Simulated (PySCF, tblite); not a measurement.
# C3H8GaN: infrared bands, NMR shifts, spin-spin couplings, electronic excitations and core binding energies in gas and solvents

Aim: compute the infrared bands, NMR shifts, spin-spin couplings, electronic excitations and core binding energies of C3H8GaN (`CC#[N+][GaH2-][CH3]`), and see what a dielectric continuum does where one was used.

Programs: tblite 0.8.0 and PySCF 2.14.0, with density-fitted response routines of our own. Each step states its level of theory. These are calculated values for one molecule, in the gas phase or a continuum, unless marked as measured. Atoms count from 0, in the outputs and in this text.

## Step 1: The starting structure

13 atoms, charge 0, multiplicity 1; geometry from: force field or distance geometry start.

Bonds of the start (Å): C0–C1 1.48, C1–N2 1.14, N2–Ga3 1.88, Ga3–C4 1.99, C0–H5 1.11, C0–H6 1.11, C0–H7 1.11, Ga3–H8 1.60, Ga3–H9 1.62, C4–H10 1.12, C4–H11 1.11, C4–H12 1.11.

## Step 2: Relaxing the molecule with GFN2-xTB

What the job is given:

```
{"job": {"kind": "relax", "xc": "GFN2-xTB", "basis": "xTB"}, "charge": 0, "multiplicity": 1}
C      2.920100    -0.756000     0.026500
C      1.566900    -0.198400     0.222900
N      0.521300     0.228400     0.398300
Ga    -1.200600     0.940000     0.646500
C     -2.502600    -0.063500    -0.481100
H      2.825300    -1.801800    -0.330100
H      3.448800    -0.143400    -0.734600
H      3.478000    -0.724200     0.988800
H     -1.205100     2.487000     0.249400
H     -1.619700     0.772400     2.206700
H     -2.217400     0.045900    -1.556200
H     -3.523100     0.348200    -0.332700
H     -2.496300    -1.134300    -0.200600
```

Command:

```sh
$ OMP_NUM_THREADS=1 python probes_run.py task.json out
```

One launch serves the whole session: the jobs run in the order shown.

The log of the run:

```text
step      E/eV     max force
  0    -396.05752    2.610
  1    -396.14703    3.924
  2    -396.32238    0.782
  3    -396.35689    0.652
  4    -396.38162    0.419
  5    -396.40148    0.421
  6    -396.42109    0.456
  7    -396.43716    0.365
  8    -396.45197    0.334
  9    -396.46395    0.223
 10    -396.47053    0.228
 11    -396.47497    0.214
 12    -396.48100    0.187
 13    -396.48663    0.170
 14    -396.49018    0.122
 15    -396.49190    0.101
 16    -396.49310    0.097
 17    -396.49448    0.105
 18    -396.49582    0.088
 19    -396.49670    0.094
 20    -396.49729    0.075
 21    -396.49795    0.069
 22    -396.49883    0.082
 23    -396.49969    0.083
 24    -396.50019    0.058
 25    -396.50039    0.045
 26    -396.50052    0.041
 27    -396.50070    0.047
 28    -396.50095    0.071
 29    -396.50132    0.077
 30    -396.50173    0.053
 31    -396.50207    0.043
 32    -396.50230    0.032
 33    -396.50246    0.041
 34    -396.50258    0.029
 35    -396.50263    0.018
 36    -396.50266    0.016
 37    -396.50268    0.013
 38    -396.50271    0.017
 39    -396.50275    0.023
 40    -396.50280    0.021
 41    -396.50283    0.013
 42    -396.50284    0.010
```

Step by step: (not every step is listed)

```
step  energy from step 0 (eV)  largest force (eV/Å)
   0                   0.0000                2.6100
   1                  -0.0895                3.9242
   2                  -0.2649                0.7819
   3                  -0.2994                0.6523
   4                  -0.3241                0.4188
   5                  -0.3440                0.4206
   6                  -0.3636                0.4560
   7                  -0.3796                0.3651
   8                  -0.3945                0.3339
  10                  -0.4130                0.2283
  12                  -0.4235                0.1872
  14                  -0.4327                0.1222
  16                  -0.4356                0.0968
  18                  -0.4383                0.0879
  20                  -0.4398                0.0750
  22                  -0.4413                0.0816
  24                  -0.4427                0.0583
  26                  -0.4430                0.0410
  28                  -0.4434                0.0714
  30                  -0.4442                0.0529
  32                  -0.4448                0.0318
  34                  -0.4451                0.0291
  36                  -0.4451                0.0157
  37                  -0.4452                0.0128
  38                  -0.4452                0.0171
  39                  -0.4452                0.0227
  40                  -0.4453                0.0206
  41                  -0.4453                0.0132
  42                  -0.4453                0.0102
```

Close pairs (by a distance rule), those that changed most:

```
  bond  before (Å)  after (Å)  change (Å)
N2–Ga3       1.880      2.006      +0.126
Ga3–H9       1.624      1.544      -0.081
Ga3–H8       1.597      1.544      -0.053
 C0–C1       1.477      1.425      -0.052
 C0–H7       1.113      1.090      -0.023
C4–H10       1.118      1.096      -0.021
 C0–H6       1.111      1.090      -0.021
 C0–H5       1.109      1.090      -0.019
```

The end geometry stands in the next job.

## Step 3: Harmonic vibrations with GFN2-xTB

What the job is given:

```
{"job": {"kind": "ir", "xc": "GFN2-xTB", "basis": "xTB"}, "charge": 0, "multiplicity": 1}
C      2.837660    -0.717041     0.040307
C      1.524952    -0.196004     0.228732
N      0.464508     0.218033     0.373806
Ga    -1.346800     1.016760     0.698509
C     -2.515600    -0.081217    -0.503518
H      2.774797    -1.748228    -0.307824
H      3.366987    -0.116028    -0.699400
H      3.379933    -0.687335     0.985391
H     -0.917466     2.447631     0.307906
H     -1.311842     0.774055     2.222468
H     -2.212791     0.005848    -1.553442
H     -3.564196     0.229005    -0.448452
H     -2.484530    -1.144993    -0.240803
```

The log of the run:

```text
mode    cm-1     km/mol
  1      18.1      0.29
  2      27.6      4.20
  3      40.1      1.51
  4     104.2      0.23
  5     139.6      4.09
  6     193.9      9.24
  7     328.1     46.30
  8     354.9      4.59
  9     356.6      1.90
 10     484.9     45.38
 11     533.9     21.73
 12     560.6    169.56
 13     657.4    408.81
 14     673.1    171.92
 15     745.8    372.68
 16     986.5     17.95
 17     987.2     17.13
 18    1007.1     34.78
 19    1303.3      1.65
 20    1357.0     45.44
 21    1393.3     19.93
 22    1394.0     20.59
 23    1453.9      2.01
 24    1460.6      0.92
 25    1682.3    108.52
 26    1770.8    521.81
 27    2361.0    115.99
 28    2910.2     57.42
 29    2913.0     27.33
 30    2931.8     18.13
 31    3011.6      0.37
 32    3012.3      0.52
 33    3015.5      1.20
```

Which atoms move in the most intense modes:

```
cm⁻¹  km/mol                                atoms
 561   169.6           H8 28 %, H9 28 %, H11 14 %
 657   408.8  H11 29 %, H8 19 %, H9 19 %, C4 13 %
 673   171.9          H12 29 %, H10 29 %, C4 18 %
 746   372.7                     H8 49 %, H9 48 %
1682   108.5                     H8 51 %, H9 48 %
1771   521.8                     H9 51 %, H8 47 %
2361   116.0                     C1 61 %, N2 38 %
2910    57.4                   H10 47 %, H12 45 %
```

## Step 4: Optimising the geometry at PBE0-D3(BJ)/def2-SVP

What the job is given:

```
{"job": {"xc": "PBE0", "basis": "def2-SVP", "d3": "d3bj", "grid": 1, "shake": 0.01, "kind": "geom"}, "charge": 0, "multiplicity": 1}
C      2.858070    -0.742600     0.044490
C      1.519270    -0.200530     0.226580
N      0.444310     0.215710     0.365150
Ga    -1.313570     1.019020     0.694980
C     -2.518410    -0.087900    -0.514070
H      2.770890    -1.743410    -0.310210
H      3.376560    -0.118030    -0.699160
H      3.395390    -0.681880     0.980340
H     -0.919290     2.453040     0.327260
H     -1.314540     0.771620     2.232490
H     -2.221660     0.002930    -1.544620
H     -3.558390     0.229920    -0.441750
H     -2.512810    -1.134780    -0.250400
```

The log of the run:

```text
step   0  E = -2097.87483268  max force = 0.045930
step   1  E = -2097.88320550  max force = 0.010792
step   2  E = -2097.88373807  max force = 0.002126
step   3  E = -2097.88379935  max force = 0.000923
step   4  E = -2097.88382122  max force = 0.000467
step   5  E = -2097.88382509  max force = 0.000280
optimisation converged
```

Run time: 67 s. Hardware: 1 thread of Arm Neoverse N1, shared host; peak memory 0.53 GiB.

Relaxation path:

```
step  energy from step 0 (eV)  largest force component (eV/Å)
   0                   0.0000                          2.3618
   1                  -0.2278                          0.5549
   2                  -0.2423                          0.1093
   3                  -0.2440                          0.0475
   4                  -0.2446                          0.0240
   5                  -0.2447                          0.0144
```

Close pairs (by a distance rule), those that changed most:

```
  bond  before (Å)  after (Å)  change (Å)
N2–Ga3       1.961      2.163      +0.203
Ga3–H8       1.532      1.584      +0.052
Ga3–C4       2.034      1.985      -0.049
 C0–H5       1.065      1.099      +0.034
Ga3–H9       1.557      1.584      +0.026
C4–H10       1.076      1.101      +0.025
C4–H12       1.080      1.101      +0.022
 C0–H7       1.081      1.099      +0.019
```

The final coordinates are the input of the step that follows.

```
                         at the end point                value
  point group (found at 0.08 Å tolerance)                   C1
rotational constants (GHz, main isotopes)  8.302, 1.213, 1.090
                        dipole moment (D)                 7.39
```

## Step 5: Nuclear shieldings: PBE0/pcSseg-1

What the job is given:

```
{"job": {"kind": "nmr", "xc": "PBE0", "basis": "pcSseg-1"}, "charge": 0, "multiplicity": 1}
C      2.890120    -0.779541    -0.007508
C      1.571209    -0.226345     0.214933
N      0.522735     0.216054     0.393983
Ga    -1.425305     1.085538     0.752701
C     -2.502603    -0.046886    -0.471437
H      2.806101    -1.817426    -0.359963
H      3.422196    -0.184445    -0.763299
H      3.463033    -0.764675     0.930694
H     -1.057151     2.556493     0.295499
H     -1.480968     0.789756     2.307413
H     -2.172990     0.054401    -1.517318
H     -3.559941     0.262227    -0.428925
H     -2.459442    -1.111193    -0.192300
```

Level: GIAO PBE0/pcSseg-1 NMR shielding, non-relativistic, gas phase.

The log of the run:

```text
coarse grid: 47856 points
cycle   1  E = -2097.9156579609  dE = -3.468e-01  |g| = 1.014e+00  |ddm| = 3.171e+00
cycle   2  E = -2097.7684398980  dE =  1.472e-01  |g| = 1.338e+00  |ddm| = 1.138e+00
cycle   3  E = -2098.0002295910  dE = -2.318e-01  |g| = 3.651e-01  |ddm| = 7.901e-01
cycle   4  E = -2098.0265420112  dE = -2.631e-02  |g| = 8.778e-02  |ddm| = 2.209e-01
cycle   5  E = -2098.0279203358  dE = -1.378e-03  |g| = 8.586e-03  |ddm| = 5.893e-02
cycle   6  E = -2098.0279381790  dE = -1.784e-05  |g| = 2.794e-03  |ddm| = 9.505e-03
cycle   7  E = -2098.0279399497  dE = -1.771e-06  |g| = 5.572e-04  |ddm| = 2.068e-03
final grid: 100888 points
cycle   8  E = -2098.0279235387  dE =  6.321e-08  |g| = 8.469e-04  |ddm| = 1.264e-03
cycle   9  E = -2098.0279230573  dE =  4.814e-07  |g| = 1.752e-03  |ddm| = 1.517e-03
cycle  10  E = -2098.0279236774  dE = -6.202e-07  |g| = 2.464e-04  |ddm| = 9.952e-04
cycle  11  E = -2098.0279236891  dE = -1.162e-08  |g| = 2.371e-05  |ddm| = 1.453e-04
cycle  12  E = -2098.0279236892  dE = -1.096e-10  |g| = 3.496e-06  |ddm| = 1.837e-05
converged SCF energy = -2098.0279236892

GIAO shielding tensors (ppm)
atom      isotropic    diamagn.    paramagn.     s11        s22        s33       span
  0 C      182.970     248.831     -65.861    174.629    174.672    199.608     24.979
  1 C       60.048     270.941    -210.893    -48.880    -48.499    277.523    326.403
  2 N        6.999     339.713    -332.713   -153.603   -149.497    324.097    477.700
  3 Ga    1451.635    2637.545   -1185.910   1373.651   1446.684   1534.572    160.920
  4 C      193.396     252.421     -59.025    186.373    191.422    202.392     16.019
  5 H       29.184      27.888       1.296     24.302     27.256     35.994     11.692
  6 H       29.169      26.941       2.228     24.349     27.071     36.088     11.739
  7 H       29.157      25.948       3.209     24.319     27.011     36.141     11.823
  8 H       26.866      28.670      -1.803     20.750     23.243     36.606     15.856
  9 H       26.869      28.599      -1.729     20.753     23.230     36.624     15.870
 10 H       31.540      31.862      -0.322     27.066     28.967     38.588     11.523
 11 H       31.784      28.372       3.412     27.197     28.096     40.060     12.863
 12 H       31.536      31.683      -0.147     27.066     28.940     38.603     11.536
```

Wall time 29 s (1 thread of Arm Neoverse N1, shared host); peak memory 0.85 GiB.

Shifts follow as δ = σ(reference) − σ, with reference shieldings (ppm) from runs at the same level and on the same kind of geometry: 1H TMS 31.27, 13C TMS 184.4, 15N NH3 265.7, 71Ga GaH4- 1710. The references are single molecules in the gas phase, so shifts against H2O, NH3, PH3, H3PO4 or CFCl3 are not on the usual liquid scales and can be off by tens of ppm. Shifts against hydride references such as AlH4− lie on their own scale. Atoms listed in one row are averaged.

```
        atoms                                 environment  σ (ppm)  δ (ppm)
           C1                       nitrilium-type carbon     60.0    124.4
           C0                methyl carbon α to a nitrile    183.0      1.4
           C4                  methyl carbon bonded to Ga    193.4     -9.0
       H8, H9             hydrogen on a Ga bonded to C, N    26.87     4.40
   H5, H6, H7  hydrogen on a methyl carbon α to a nitrile    29.17     2.10
H10, H11, H12    hydrogen on a methyl carbon bonded to Ga    31.62    -0.35
           N2            donor nitrogen of a Lewis adduct      7.0    258.7
          Ga3                      Ga bonded to C, N, 2 H     1452      259
```

Charges from the same density, by scheme (e):

```
atoms  Mulliken    IAO  Hirshfeld  ESP fit
   C0     -0.22  -0.45      -0.06    -0.57
   C1      0.19   0.22       0.16     0.51
   N2     -0.44  -0.13      -0.09    -0.40
  Ga3      0.58   0.42       0.28     0.66
   C4     -0.69  -0.73      -0.26    -0.55
```

Mayer bond orders: C0–C1 1.05, C1–N2 2.83, N2–Ga3 0.18, Ga3–C4 0.87.

[end of part 1 of 3]
